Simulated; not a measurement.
# CHBFNS: geometry optimisation

Aim: relax CHBFNS at this level.

Computed with an electronic-structure code. Level: RKS PBE0-D4/def2-SVP.

## 1. The starting structure

SMILES `FC1=NBS1`, 6 atoms, charge 0, spin multiplicity 1.

Atoms are counted from 1 here; the program's logs count them from 0.

Bond lengths: F1–C2 1.315 Å, C2–N3 1.286 Å, C2–S5 1.817 Å, N3–B4 1.474 Å, B4–S5 1.887 Å, B4–H6 1.208 Å. Angles: F1–C2–N3 126.8°, F1–C2–S5 121.7°, N3–C2–S5 111.5°, C2–N3–B4 87.0°, N3–B4–S5 99.7°, N3–B4–H6 131.1°, S5–B4–H6 129.3°, C2–S5–B4 61.8°.

Coordinates:

```xyz
6

F     1.0027   -1.9628   -0.3414
C     0.4021   -0.8111   -0.1347
N    -0.6502   -0.6083    0.5764
B    -0.5265    0.8147    0.2134
S     1.0161    0.7329   -0.8701
H    -1.2022    1.7707    0.5103
```

## 2. Relaxation

input.yaml

```yaml
crystal:
  periodic: [false, false, false]
  atoms:
    - { symbol: F, position_ang: [1.002653, -1.962844, -0.341391] }
    - { symbol: C, position_ang: [0.402082, -0.811126, -0.134716] }
    - { symbol: "N", position_ang: [-0.650152, -0.608323, 0.576443] }
    - { symbol: B, position_ang: [-0.526484, 0.814677, 0.213357] }
    - { symbol: S, position_ang: [1.016141, 0.732936, -0.870142] }
    - { symbol: H, position_ang: [-1.202239, 1.770681, 0.510349] }
basis:
  gaussian: { orbitals: def2-SVP }
hamiltonian:
  xc: pbe0
  dispersion: d4
output:
  forces: true
relax:
  f_tol: 0.003
  max_steps: 120
```

Started as:

```bash
> dft run input.yaml --threads 1 --pin off --max-ram 2560MiB --backend cpu --events-out ev --progress --plain --runs-dir out
```

The log of the run:

```text
Warning: RAYON_NUM_THREADS=1 ignored (pool sized by the plan → 1); use --threads N
The last accepted step is kept in <dir> (removed where the run ends without a failure and the disk answers)
Engine: dft, aarch64-unknown-linux-gnu
Functional definition: PBE0
  parameter a = 0.25
  parameter kappa = 0.804
  parameter beta = 0.06672455060314922
  exchange = (1 - a)*pbe_x(kappa = kappa, mu = beta*pi^2/3) + a*exact_x
  correlation = pbe_c(beta = beta)
861 factors; integrals over basis functions are off by at most 2.3e-4 eV
mean field evaluation 1: about -16748.0621 eV, gradient 4.9e1 eV
mean field evaluation 2: about -16733.2948 eV, gradient 9.2e1 eV
mean field evaluation 4: about -16752.9928 eV, gradient 5.5e0 eV
mean field evaluation 8: about -16753.1157 eV, gradient 1.5e-1 eV
mean field evaluation 16: about -16753.1158 eV, gradient 5.9e-5 eV
mean field -16753.11577493 eV, -615.6656490590 hartree, gradient 5.9e-5 eV, S^2 0.000000; 0 other end points of the search recorded, 0 dependent functions left out
the calculation of the forces begins
reference -16753.11579197 eV, -615.6656496850 hartree; 22, 22 occupied and 57, 57 virtual orbitals, 861 factors
relax step   1: F+E_penalty+E_count = -16753.23320915 eV  Δ(F+E_penalty+E_count) = +0.000e0 eV  max|allowed force component| = 9.636e-1 eV/Å  Δτ_max = 0.0000 Å  (28 SCF iters, accepted)
these checks for a lower state are left out or cut short: starts, cluster_reference, orbital_swaps, neighbouring_geometries, increment
861 factors; integrals over basis functions are off by at most 2.3e-4 eV
mean field -16753.13835101 eV, -615.6664787147 hartree, gradient 9.0e-6 eV, S^2 0.000000; 0 other end points of the search recorded, 0 dependent functions left out
the calculation of the forces begins
reference -16753.13836804 eV, -615.6664793404 hartree; 22, 22 occupied and 57, 57 virtual orbitals, 861 factors
relax step   2: F+E_penalty+E_count = -16753.25591984 eV  Δ(F+E_penalty+E_count) = -2.271e-2 eV  max|allowed force component| = 2.996e-1 eV/Å  Δτ_max = 0.0128 Å  (34 SCF iters, accepted)
these checks for a lower state are left out or cut short: starts, cluster_reference, orbital_swaps, neighbouring_geometries, increment
861 factors; integrals over basis functions are off by at most 2.5e-4 eV
mean field -16753.14170666 eV, -615.6666020326 hartree, gradient 8.8e-6 eV, S^2 0.000000; 0 other end points of the search recorded, 0 dependent functions left out
the calculation of the forces begins
reference -16753.14172369 eV, -615.6666026582 hartree; 22, 22 occupied and 57, 57 virtual orbitals, 861 factors
relax step   3: F+E_penalty+E_count = -16753.25935327 eV  Δ(F+E_penalty+E_count) = -3.433e-3 eV  max|allowed force component| = 5.482e-2 eV/Å  Δτ_max = 0.0075 Å  (34 SCF iters, accepted)
these checks for a lower state are left out or cut short: starts, cluster_reference, orbital_swaps, neighbouring_geometries, increment
861 factors; integrals over basis functions are off by at most 2.5e-4 eV
mean field evaluation 32: about -16753.0757 eV, gradient 3.6e-1 eV
mean field -16753.14171438 eV, -615.6666023160 hartree, gradient 2.4e-5 eV, S^2 0.000000; 0 other end points of the search recorded, 0 dependent functions left out
the calculation of the forces begins
reference -16753.14173140 eV, -615.6666029417 hartree; 22, 22 occupied and 57, 57 virtual orbitals, 861 factors
relax step   4: F+E_penalty+E_count = -16753.25936052 eV  Δ(F+E_penalty+E_count) = -7.259e-6 eV  max|allowed force component| = 3.819e-2 eV/Å  Δτ_max = 0.0021 Å  (26 SCF iters, accepted)
these checks for a lower state are left out or cut short: starts, cluster_reference, orbital_swaps, neighbouring_geometries, increment
861 factors; integrals over basis functions are off by at most 2.5e-4 eV
mean field -16753.14177399 eV, -615.6666045067 hartree, gradient 1.1e-5 eV, S^2 0.000000; 0 other end points of the search recorded, 0 dependent functions left out
the calculation of the forces begins
reference -16753.14179101 eV, -615.6666051324 hartree; 22, 22 occupied and 57, 57 virtual orbitals, 861 factors
relax step   5: F+E_penalty+E_count = -16753.25941902 eV  Δ(F+E_penalty+E_count) = -5.849e-5 eV  max|allowed force component| = 1.478e-2 eV/Å  Δτ_max = 0.0014 Å  (26 SCF iters, accepted)
these checks for a lower state are left out or cut short: starts, cluster_reference, orbital_swaps, neighbouring_geometries, increment
861 factors; integrals over basis functions are off by at most 2.5e-4 eV
mean field -16753.14178725 eV, -615.6666049941 hartree, gradient 2.0e-5 eV, S^2 0.000000; 0 other end points of the search recorded, 0 dependent functions left out
the calculation of the forces begins
reference -16753.14180428 eV, -615.6666056199 hartree; 22, 22 occupied and 57, 57 virtual orbitals, 861 factors
relax step   6: F+E_penalty+E_count = -16753.25942773 eV  Δ(F+E_penalty+E_count) = -8.716e-6 eV  max|allowed force component| = 1.440e-2 eV/Å  Δτ_max = 0.0014 Å  (26 SCF iters, accepted)
these checks for a lower state are left out or cut short: starts, cluster_reference, orbital_swaps, neighbouring_geometries, increment
861 factors; integrals over basis functions are off by at most 2.5e-4 eV
mean field -16753.14179347 eV, -615.6666052227 hartree, gradient 1.1e-5 eV, S^2 0.000000; 0 other end points of the search recorded, 0 dependent functions left out
the calculation of the forces begins
reference -16753.14181050 eV, -615.6666058485 hartree; 22, 22 occupied and 57, 57 virtual orbitals, 861 factors
relax step   7: F+E_penalty+E_count = -16753.25943554 eV  Δ(F+E_penalty+E_count) = -7.810e-6 eV  max|allowed force component| = 4.999e-3 eV/Å  Δτ_max = 0.0006 Å  (25 SCF iters, accepted)
these checks for a lower state are left out or cut short: starts, cluster_reference, orbital_swaps, neighbouring_geometries, increment
861 factors; integrals over basis functions are off by at most 2.5e-4 eV
mean field -16753.14179471 eV, -615.6666052683 hartree, gradient 2.3e-5 eV, S^2 0.000000; 0 other end points of the search recorded, 0 dependent functions left out
the calculation of the forces begins
reference -16753.14181174 eV, -615.6666058940 hartree; 22, 22 occupied and 57, 57 virtual orbitals, 861 factors
relax step   8: F+E_penalty+E_count = -16753.25943655 eV  Δ(F+E_penalty+E_count) = -1.008e-6 eV  max|allowed force component| = 1.727e-3 eV/Å  Δτ_max = 0.0003 Å  (21 SCF iters, accepted)
861 factors; integrals over basis functions are off by at most 2.5e-4 eV
mean field evaluation 64: about -16752.8424 eV, gradient 1.0e1 eV
mean field -16753.14179471 eV, -615.6666052683 hartree, gradient 2.3e-5 eV, S^2 0.000000; 1 other end points of the search recorded, 0 dependent functions left out
the calculation of the forces begins
reference -16753.14181174 eV, -615.6666058940 hartree; 22, 22 occupied and 57, 57 virtual orbitals, 861 factors
Total energy: -16753.25945358 eV, -615.6709291519 hartree
Atom 0 at     0.991103    -1.947033    -0.335909 Å, force    -0.000259     0.000396     0.000185 eV/Å
Atom 1 at     0.403886    -0.807238    -0.136913 Å, force     0.000330    -0.000631    -0.000195 eV/Å
Atom 2 at    -0.636899    -0.600420     0.565231 Å, force     0.000215    -0.000248    -0.000136 eV/Å
Atom 3 at    -0.526089     0.812678     0.213571 Å, force     0.001288    -0.000992    -0.000716 eV/Å
Atom 4 at     1.009676     0.719100    -0.863061 Å, force    -0.000100    -0.000253     0.000108 eV/Å
Atom 5 at    -1.199677     1.758913     0.510980 Å, force    -0.001474     0.001727     0.000754 eV/Å
Dipole moment:     0.076334     0.202841    -0.093546 e Å
```

Run time: 32 s. Hardware: 1 thread of Arm Neoverse V1, shared host; peak memory 0.17 GiB.

The steps of the relaxation:

| step | energy from step 1 (eV) | largest force component (eV/Å) |
| --- | --- | --- |
| 1 | 0.0000 | 0.9636 |
| 2 | -0.0227 | 0.2996 |
| 3 | -0.0261 | 0.0548 |
| 4 | -0.0262 | 0.0382 |
| 5 | -0.0262 | 0.0148 |
| 6 | -0.0262 | 0.0144 |
| 7 | -0.0262 | 0.0050 |
| 8 | -0.0262 | 0.0017 |

Bond lengths before and after, largest changes first:

| bond | before (Å) | after (Å) | change (Å) |
| --- | --- | --- | --- |
| C2–S5 | 1.817 | 1.796 | -0.022 |
| F1–C2 | 1.315 | 1.298 | -0.018 |
| C2–N3 | 1.286 | 1.272 | -0.014 |
| N3–B4 | 1.474 | 1.460 | -0.013 |
| B4–S5 | 1.887 | 1.878 | -0.009 |
| B4–H6 | 1.208 | 1.199 | -0.009 |

## 3. What came out

| quantity | value |
| --- | --- |
| energy gained | 0.0262 eV |
| root mean square move | 0.014 Å |
| dipole moment | 1.13 D |

**Reading.** Bond lengths: F1–C2 1.298 Å, C2–N3 1.272 Å, C2–S5 1.796 Å, N3–B4 1.460 Å, B4–S5 1.878 Å, B4–H6 1.199 Å. Angles: F1–C2–N3 126.7°, F1–C2–S5 122.1°, N3–C2–S5 111.2°, C2–N3–B4 87.8°, N3–B4–S5 98.7°, N3–B4–H6 131.4°, S5–B4–H6 129.9°, C2–S5–B4 62.3°. No frequencies were computed here.
